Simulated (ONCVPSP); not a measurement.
# An ONCV potential for Ti, from input to tests

Aim: build the potential from the settings below, then test how well it stands in for the atom: other configurations, scattering, ghost states and the plane-wave cutoff that it needs.

The numbers are computed with ONCVPSP 4.0.1.1 (patched build) (PBE, scalar-relativistic, spin-unpolarised reference atom).

**1. The atom and the settings**

Typed settings, in words:

- element: titanium (Ti, Z = 22)
- type: optimised norm-conserving Vanderbilt (ONCV)
- frozen core: [Ne]
- valence charge: 12
- reference configuration: 3s2 3p6 3d2 4s2
- partial waves: 3s+4s: rc 1.80 bohr, ncon 4, nbas 8, qcut 5.6 1/bohr, 2 projectors; 3p: rc 1.65 bohr, ncon 5, nbas 9, qcut 9.7 1/bohr, 2 projectors, debl 0.6 Ha; 3d: rc 1.30 bohr, ncon 3, nbas 6, qcut 7.6 1/bohr, 1 projector
- local potential: polynomial inside 1.10 bohr (lpopt 5, dvloc0 0 Ha)
- core correction: Teter function, fcfact 3.75, rcfact 1.05

The outer shells as boxes (Hund's rule for the drawing; the calculation is spin-unpolarised):

```
[Ne] core
3s [↑↓]
3p [↑↓][↑↓][↑↓]
3d [↑ ][↑ ][  ][  ][  ]
4s [↑↓]
```

**2. Generation**

File Ti.dat:

```
# ATOM AND REFERENCE CONFIGURATION
# atsym  z   nc   nv     iexc    psfile
  Ti 22.00    3    4        4      upf
#
#   n    l    f
    1    0    2.00
    2    0    2.00
    2    1    6.00
    3    0    2.00
    3    1    6.00
    3    2    2.00
    4    0    2.00
#
# PSEUDOPOTENTIAL AND OPTIMIZATION
# lmax
    2
#
#   l,   rc,      ep,       ncon, nbas, qcut
    0    1.80    0.00    4    8    5.60
    1    1.65    0.00    5    9    9.70
    2    1.30    0.00    3    6    7.60
#
# LOCAL POTENTIAL
# lloc, lpopt,  rc(5),   dvloc0
    4    5    1.10    0.00
#
# VANDERBILT-KLEINMAN-BYLANDER PROJECTORs
# l, nproj, debl
    0    2    1.10
    1    2    0.60
    2    1    3.50
#
# MODEL CORE CHARGE
# icmod, fcfact, rcfact
    3    3.75    1.05
#
# LOG DERIVATIVE ANALYSIS
# epsh1, epsh2, depsh
   -4.00    5.00    0.02
#
# OUTPUT GRID
# rlmax, drl
    6.00    0.01
#
# TEST CONFIGURATIONS
# ncnf
    4
# nvcnf
#   n    l    f
    4
    3    0    2.00
    3    1    6.00
    3    2    2.00
    4    0    1.00
#
    4
    3    0    2.00
    3    1    6.00
    3    2    2.00
    4    0    0.00
#
    4
    3    0    2.00
    3    1    6.00
    3    2    1.00
    4    0    0.00
#
    4
    3    0    2.00
    3    1    6.00
    3    2    3.00
    4    0    1.00
#
```

Command:

```sh
$ oncvpsp.x < Ti.dat > Ti.out
```

The output, Ti.out (without the consistency checks and plot data):

```text
ONCVPSP  (Optimized Norm-Conservinng Vanderbilt PSeudopotential)
scalar-relativistic version 4.0.1.1, modified

#   n    l    f        energy (Ha)
    1    0    2.00    -1.7892815E+02
    2    0    2.00    -1.9732061E+01
    2    1    6.00    -1.6326222E+01
    3    0    2.00    -2.3017400E+00
    3    1    6.00    -1.4281096E+00
    3    2    2.00    -1.5651097E-01
    4    0    2.00    -1.6415853E-01

Reference configufation results
  iterations    22
  all-electron total energy (Ha)   -8.53564434D+02

Begin loop to  construct optimized pseudo wave functions
and semi-local pseudopoentials for all angular momenta

Calculating optimized projector #   1

 for l=   0

    Fraction of norm inside rc  0.965115
    Optimizing pswf for qcut=   5.59 a_B^-1,  ecut=  15.65 Ha
    Residual kinetic energy error=  1.92D-05 Ha

    Energy error per electron        Cutoff
         Ha          eV             Ha
         0.01000     0.27211        5.58
         0.00100     0.02721        7.28
         0.00010     0.00272       11.47
         0.00001     0.00027       28.95

Calculating optimized projector #   2

 for l=   0

    Fraction of norm inside rc  0.059430
    Optimizing pswf for qcut=   5.59 a_B^-1,  ecut=  15.65 Ha
    Residual kinetic energy error=  3.37D-05 Ha

    Energy error per electron        Cutoff
         Ha          eV             Ha
         0.01000     0.27211        4.16
         0.00100     0.02721        6.15
         0.00010     0.00272       13.31
         0.00001     0.00027       27.30

WARNING wellstate: negative energy specified for n= 4 l=  1
WARNING scattering state with energy  0.25000000
WARNING will be used for the first projector

   Wellstate for l =  1  n =  4
     eigenvalue =   0.2500
     asymptotic potential =   0.7500
     half-point radius =  3.5102

Calculating optimized projector #   1

 for l=   1

    Fraction of norm inside rc  0.895696
    Optimizing pswf for qcut=   9.69 a_B^-1,  ecut=  46.98 Ha
    Residual kinetic energy error=  5.55D-08 Ha

    Energy error per electron        Cutoff
         Ha          eV             Ha
         0.01000     0.27211       15.22
         0.00100     0.02721       19.62
         0.00010     0.00272       23.22
         0.00001     0.00027       27.29

Calculating optimized projector #   2

 for l=   1

    Fraction of norm inside rc  0.084852
    Optimizing pswf for qcut=   9.69 a_B^-1,  ecut=  46.98 Ha
    Residual kinetic energy error=  1.69D-08 Ha

    Energy error per electron        Cutoff
         Ha          eV             Ha
         0.01000     0.27211       12.60
         0.00100     0.02721       17.49
         0.00010     0.00272       21.51
         0.00001     0.00027       25.61

Calculating optimized projector #   1

 for l=   2

    Fraction of norm inside rc  0.464499
    Optimizing pswf for qcut=   7.60 a_B^-1,  ecut=  28.88 Ha
    Residual kinetic energy error=  5.18D-03 Ha

    Energy error per electron        Cutoff
         Ha          eV             Ha
         0.01000     0.27211       26.73
         0.00100     0.02721       69.74
         0.00010     0.00272      116.49

Construct Vanderbilt / Kleinmman-Bylander projectors

B matrix Hermiticity error, ll=   0
   1   2    1.3292E-04

  Orthonormal projector coefficients  7.1766E+00  1.1987E+00

B matrix Hermiticity error, ll=   1
   1   2    1.3825E-04

  Orthonormal projector coefficients  3.7121E+00  5.5590E-01

Model core correction analysis
  based on d2Exc/dn_idn_j

d2excae - all-electron derivatives

   -4.189146D-02   -3.826055D-02   -2.449210D-02   -2.209267D-03
   -3.826096D-02   -3.620794D-02   -2.459337D-02   -2.708927D-03
   -2.449269D-02   -2.459372D-02   -2.265123D-02   -9.771140D-03
   -2.208910D-03   -2.708309D-03   -9.768160D-03   -2.960987D-02

d2excps - pseudofunction derivatives with no core correction

   -4.997254D-02   -3.932262D-02   -2.527299D-02   -2.996047D-03
   -3.932302D-02   -3.797956D-02   -2.689745D-02   -2.758575D-03
   -2.527299D-02   -2.689781D-02   -2.421130D-02   -9.723021D-03
   -2.996685D-03   -2.757968D-03   -9.720048D-03   -2.967237D-02

rms 2nd derivative error    2.321390E-03

rmatch, rhocmatch    0.5294   17.6733

Teter function model core charge with specified parameters

d2excps - pseudofunction derivatives with core correction

   -4.316082D-02   -3.831541D-02   -2.517081D-02   -2.449922D-03
   -3.831561D-02   -3.783817D-02   -2.699376D-02   -2.673830D-03
   -2.517122D-02   -2.699416D-02   -2.433600D-02   -9.709160D-03
   -2.449592D-03   -2.673216D-03   -9.706188D-03   -2.962876D-02

rms 2nd derivative error    1.109188E-03

Pseudoatom total energy  -58.396185

Diagnostic tests using Vanderbilt-Kleinman-Bylander pseudopotentials
  1 or more projectors used as specified by nproj input data

   l    rcore       rmatch      e in        delta e   norm test  slope test

   0   1.8044255   1.8592118  -2.3017400   0.0000016   1.0001171   1.0001052
   0   1.8044255   1.8592118  -0.1641585   0.0000016   1.0000205   1.0000163

   1   1.6594617   1.7098465  -1.4281096  -0.0000003   1.0000924   1.0000997
   1   1.6594617   1.7098465   0.2500000   0.0000145   1.0001880   1.0001880

   2   1.3063153   1.3459778  -0.1565110  -0.0001602   0.9998811   0.9989440

 Testing for bound ghosts
   n   l    E NL Schr. Eq   E Basis Diag.   E Cutoff

   1   0       -2.301738       -2.301738     81.24
   2   0       -0.164157       -0.111960     81.24

   2   1       -1.428110       -1.428093    143.87

   3   2       -0.156671       -0.131779     71.30

 Testing for highly-localized positive-energy ghosts
       l    <radius>/rc     E Basis Diag.   E Cutoff

Test configuration 0

   n   l     f        eae           eps        diff
   1   0  2.0000 -178.92814636
   2   0  2.0000  -19.73206107
   2   1  6.0000  -16.32622220
   3   0  2.0000   -2.30174004   -2.30173842    1.62D-06
   3   1  6.0000   -1.42810959   -1.42810985   -2.55D-07
   3   2  2.0000   -0.15651097   -0.15667120   -1.60D-04
   4   0  2.0000   -0.16415853   -0.16415693    1.60D-06

    Total energies and differences
      AE_ref= -8.53564434D+02  AE_tst= -8.53564434D+02  dif=  0.00D+00
      PS_ref= -5.83961854D+01  PS_tst= -5.83961854D+01  dif=  6.39D-14
      PSP excitation error= -6.39D-14

Test configuration 1

   n   l     f        eae           eps        diff
   1   0  2.0000 -179.19977875
   2   0  2.0000  -19.99822907
   2   1  6.0000  -16.59286259
   3   0  2.0000   -2.56945398   -2.57011782   -6.64D-04
   3   1  6.0000   -1.69605428   -1.69635773   -3.03D-04
   3   2  2.0000   -0.41776036   -0.41809616   -3.36D-04
   4   0  1.0000   -0.38038938   -0.38041169   -2.23D-05

    Total energies and differences
      AE_ref= -8.53564434D+02  AE_tst= -8.53294436D+02  dif=  2.70D-01
      PS_ref= -5.83961854D+01  PS_tst= -5.81261608D+01  dif=  2.70D-01
      PSP excitation error= -2.63D-05

Test configuration 2

   n   l     f        eae           eps        diff
   1   0  2.0000 -179.52514372
   2   0  2.0000  -20.31618171
   2   1  6.0000  -16.91144416
   3   0  2.0000   -2.88664728   -2.88865182   -2.00D-03
   3   1  6.0000   -2.01257144   -2.01347893   -9.07D-04
   3   2  2.0000   -0.72322626   -0.72389875   -6.72D-04

    Total energies and differences
      AE_ref= -8.53564434D+02  AE_tst= -8.52795674D+02  dif=  7.69D-01
      PS_ref= -5.83961854D+01  PS_tst= -5.76272931D+01  dif=  7.69D-01
      PSP excitation error= -1.33D-04

Test configuration 3

   n   l     f        eae           eps        diff
   1   0  2.0000 -180.15988853
   2   0  2.0000  -20.98142276
   2   1  6.0000  -17.57409133
   3   0  2.0000   -3.49278910   -3.49574222   -2.95D-03
   3   1  6.0000   -2.60632768   -2.60567840    6.49D-04
   3   2  1.0000   -1.27486526   -1.27214715    2.72D-03

    Total energies and differences
      AE_ref= -8.53564434D+02  AE_tst= -8.51805360D+02  dif=  1.76D+00
      PS_ref= -5.83961854D+01  PS_tst= -5.66374823D+01  dif=  1.76D+00
      PSP excitation error=  3.71D-04

Test configuration 4

psatom: WARNING lschvkbb convergence error n,l,iter=   2   1  38
ea(ii),et,emin,emax -1.338970E+00 -1.472867E+00 -1.472867E+00 -1.472867E+00
run_config: WARNING for fully non-local PS atom, stg. 1
 WARNING no output for configuration 5
```

Run time: 4.5 s. Hardware: 1 thread of Neoverse-N1, shared host.

The projector energies used in the p channel were -1.428, 0.250 Ha; the program set a typed value aside.

Partial waves on a coarse radial grid (AE all-electron, PS pseudo):

```csv
r (bohr),3d AE,3d PS
0.090,0.0243,0.0040
0.180,0.1144,0.0299
0.270,0.2410,0.0923
0.360,0.3721,0.1938
0.450,0.4895,0.3261
0.540,0.5858,0.4732
0.630,0.6604,0.6159
0.720,0.7134,0.7351
0.810,0.7470,0.8153
0.900,0.7644,0.8491
0.990,0.7689,0.8401
1.080,0.7634,0.8043
1.170,0.7506,0.7635
1.260,0.7325,0.7333
1.350,0.7108,0.7109
1.440,0.6867,0.6868
1.530,0.6613,0.6613
1.620,0.6351,0.6351
1.710,0.6087,0.6087
1.800,0.5826,0.5826
1.890,0.5570,0.5569
1.980,0.5320,0.5320
2.070,0.5079,0.5079
2.160,0.4848,0.4847
2.250,0.4625,0.4625
2.340,0.4413,0.4412
```

Densities times 4π (e/bohr³); a dash where the program caps the true core:

```csv
r (bohr),pseudo valence,true core,model core
0.090,8.697,–,60.98
0.270,12.16,–,30.87
0.450,16.14,46.54,7.106
0.630,17.09,5.047,0.5226
0.810,14.22,0.5168,0.0009009
0.990,9.586,0.05196,0.0007902
1.170,5.609,0.005247,4.292e-05
1.350,3.117,0.0005356,4.556e-06
1.530,1.713,5.549e-05,5.903e-06
1.710,0.9658,5.79e-06,0
1.890,0.5795,6.255e-07,0
2.070,0.3768,1e-07,0
2.250,0.2658,0,0
```

**3. The configuration tests of the same run**

1 test gave no usable energy difference (3s2 3p6 3d3 4s1).

Excitation and ionisation energies from 3s2 3p6 3d2 4s2, with the error of the potential.

```csv
valence configuration,charge,ΔE all-electron (eV),error AE − PS (meV)
3s2 3p6 3d2 4s1,+1,7.347,-0.7
3s2 3p6 3d2 4s0,+2,20.919,-3.6
3s2 3p6 3d1 4s0,+3,47.867,+10
```

**4. Scattering by logarithmic derivatives**

Taken from the files of the generation run. The phase is arctan(r·R′/R) of the radial function R, unwrapped, with energies in Ha. A pole is an energy at which the radial function vanishes at the test radius. The pseudo phase is shifted by a multiple of π to meet the all-electron one at the reference energy. Levels narrower than the energy grid can be missing from the poles. The last column is the largest difference on the grid between −0.5 and +0.5 Ha.

```tsv
channel	radius (bohr)	reference (Ha)	poles AE	poles PS	window around the reference with phases within 0.05 rad (Ha)	largest difference near zero (rad)
s	1.83	-0.16	-2.07, 4.59	-2.07, 4.24	below 4.9	0.000
p	1.68	-1.43	-0.90	-0.90	the whole range	0.000
d	1.32	-0.16	1.55	1.67	below 2.6	0.003
```

Phases (rad) along the scan:

```csv
E (Ha),d AE,d PS,p AE,p PS
-3.98,1.174,1.178,1.233,1.233
-3.50,1.129,1.135,1.178,1.178
-3.02,1.069,1.076,1.084,1.084
-2.54,0.981,0.990,0.878,0.878
-2.06,0.843,0.855,0.182,0.182
-1.58,0.601,0.616,-1.079,-1.079
-1.10,0.153,0.168,-1.490,-1.490
-0.62,-0.488,-0.484,-1.656,-1.656
-0.14,-0.982,-0.982,-1.772,-1.772
0.34,-1.256,-1.253,-1.889,-1.889
0.82,-1.416,-1.408,-2.050,-2.050
1.30,-1.525,-1.510,-2.338,-2.338
1.78,-1.610,-1.586,-2.935,-2.935
2.26,-1.686,-1.649,-3.709,-3.710
2.74,-1.764,-1.706,-4.143,-4.144
3.22,-1.855,-1.762,-4.349,-4.349
3.70,-1.978,-1.824,-4.463,-4.464
4.18,-2.167,-1.897,-4.536,-4.537
4.66,-2.503,-1.989,-4.587,-4.588
```

**5. Convergence and ghost test**

Read off the output, the cutoffs (Ha) at which the residual kinetic energy of the hardest occupied pseudo-wave falls to 1 and 0.1 mHa per electron: 70 Ha and 116 Ha.

The program's own ghost test: no bound ghost flagged; no localised positive-energy state flagged.

Cutoff (Ha) at which the first wave of each channel reaches a given error (Ha per electron):

```csv
error,s,p,d
1.0e-02,5.6,15.2,26.7
3.2e-03,6.5,17.5,31.8
1.0e-03,7.3,19.6,69.7
3.2e-04,8.4,21.5,83.0
1.0e-04,11.5,23.2,116.5
```

**6. Outcome**

| quantity | value |
| --- | --- |
| cutoffs for 1 and 0.1 mHa per electron, occupied waves | 70 Ha and 116 Ha |
| bound ghosts | none found |
| GHOST(+) flags | none at low energy |
| largest test error (AE − PS) | +10 meV, for 3s2 3p6 3d1 4s0 (1 test unsolved) |
| largest phase difference near zero energy, channels read | 0.003 rad |
| rms error of d²Exc/dn², without and with the model core | 2.32 and 1.11 mHa |
| projector energies reset by the program | p: -1.428, 0.250 Ha |

What this shows: By total energies transferability is good where solved: the largest error is 10 meV on 47.9 eV, for 3s2 3p6 3d1 4s0. Of the tests 1 gave no usable energy difference, which is a warning in itself. By its cutoff, 70 Ha for the looser tolerance, it is very hard. At the looser tolerance the 3d wave is the slowest; 3p needs 20 Ha. The program's ghost test flags no bound state. Near zero energy the phases of the channels with partial waves agree within 0.003 rad.
